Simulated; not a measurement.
What does this script print? It uses an electronic-structure code, Python API.

`k.py`:
```python
"""Random K-Ba cells of 8 mixed sites, after relaxing atoms and volume at fixed cell shape."""

from collections import Counter
import warnings

import dft as az
import numpy as np


def bcc(first, a):
    return (
        az.Lattice.bcc(a)
        .space_group(229)
        .atom(first, [0, 0, 0])
        .primitive()
    )

A_FIRST, A_LAST = 5.22, 5.01


def compute(name, crystal):
    calc = (
        crystal.calculation()
        .functional(az.Functional.PBE)
        .basis(460)  # a bare number is in eV
        .kpoints(spacing=0.33)
        .occupations("fermi_dirac", width=0.05)  # fractional filling near the Fermi level
        .band_table()
    )
    calc = calc.relax(force_tolerance=0.01, fix_cell=["shape"])
    return calc.run()


def volume_per_atom(outcome):
    return abs(np.linalg.det(outcome.lattice.cell_ang)) / len(outcome.lattice.sites)


def counts(outcome):
    return Counter(site.symbol for site in outcome.lattice.sites)


def main() -> None:
    warnings.simplefilter("ignore")

    phases = {"K": bcc("K", A_FIRST), "Ba": bcc("Ba", A_LAST)}
    for k in [2]:
        a = A_FIRST + (A_LAST - A_FIRST) * k / 8
        supercell = bcc("K", a).supercell(2).resolved()
        for seed in [32]:
            drawn = supercell.site_disorder().occupy("K", K=8 - k, Ba=k).random(seed=seed)
            phases[f"K{8 - k}Ba{k} seed {seed}"] = drawn.crystal

    done = {name: compute(name, crystal) for name, crystal in phases.items()}

    # x is the share of the second element on the mixed sites; both end members stand on this same lattice
    x = {name: counts(o)["Ba"] / (counts(o)["K"] + counts(o)["Ba"]) for name, o in done.items()}
    first, last = min(x, key=x.get), max(x, key=x.get)
    energy = {name: o.report["energy_sigma0_ev"] / len(o.lattice.sites) for name, o in done.items()}
    volume = {name: volume_per_atom(o) for name, o in done.items()}
    rows = []
    for name in sorted(done, key=x.get):
        line = lambda table: (1 - x[name]) * table[first] + x[name] * table[last]
        rows.append((name, x[name], 1000 * (energy[name] - line(energy)), volume[name], 100 * (volume[name] / line(volume) - 1)))
    print("| cell | x(Ba) | E_mix (meV/atom) | V (A^3/atom) | excess V (%) |")
    print("| --- | --- | --- | --- | --- |")
    for row in rows:
        print(f"| {row[0]} | {row[1]:.3f} | {row[2]:+.1f} | {row[3]:.3f} | {row[4]:+.2f} |")


if __name__ == "__main__":
    main()
```

`python k.py` gives:
```text
| cell | x(Ba) | E_mix (meV/atom) | V (A^3/atom) | excess V (%) |
| --- | --- | --- | --- | --- |
| K | 0.000 | +0.0 | 74.160 | +0.00 |
| K6Ba2 seed 32 | 0.250 | +85.0 | 71.657 | +0.09 |
| Ba | 1.000 | +0.0 | 63.892 | +0.00 |
```

For the metals among these phases the mesh is modest: differences between phases can be off by up to 40 meV an atom. Atoms and volume are relaxed with the cell's shape held, which in cells of lower than cubic symmetry can hide stresses and shift volumes. Cells of eight mixed sites are far from the random limit, and both end members stand on the same lattice, which need not be their own. Differences under about 40 meV an atom lie within the error of mesh and functional. The cells are prototypes set up for this calculation and needn't exist. It ran for 45 s on 1 thread of Arm Neoverse V2, with other jobs on the host, peak memory 0.83 GiB.
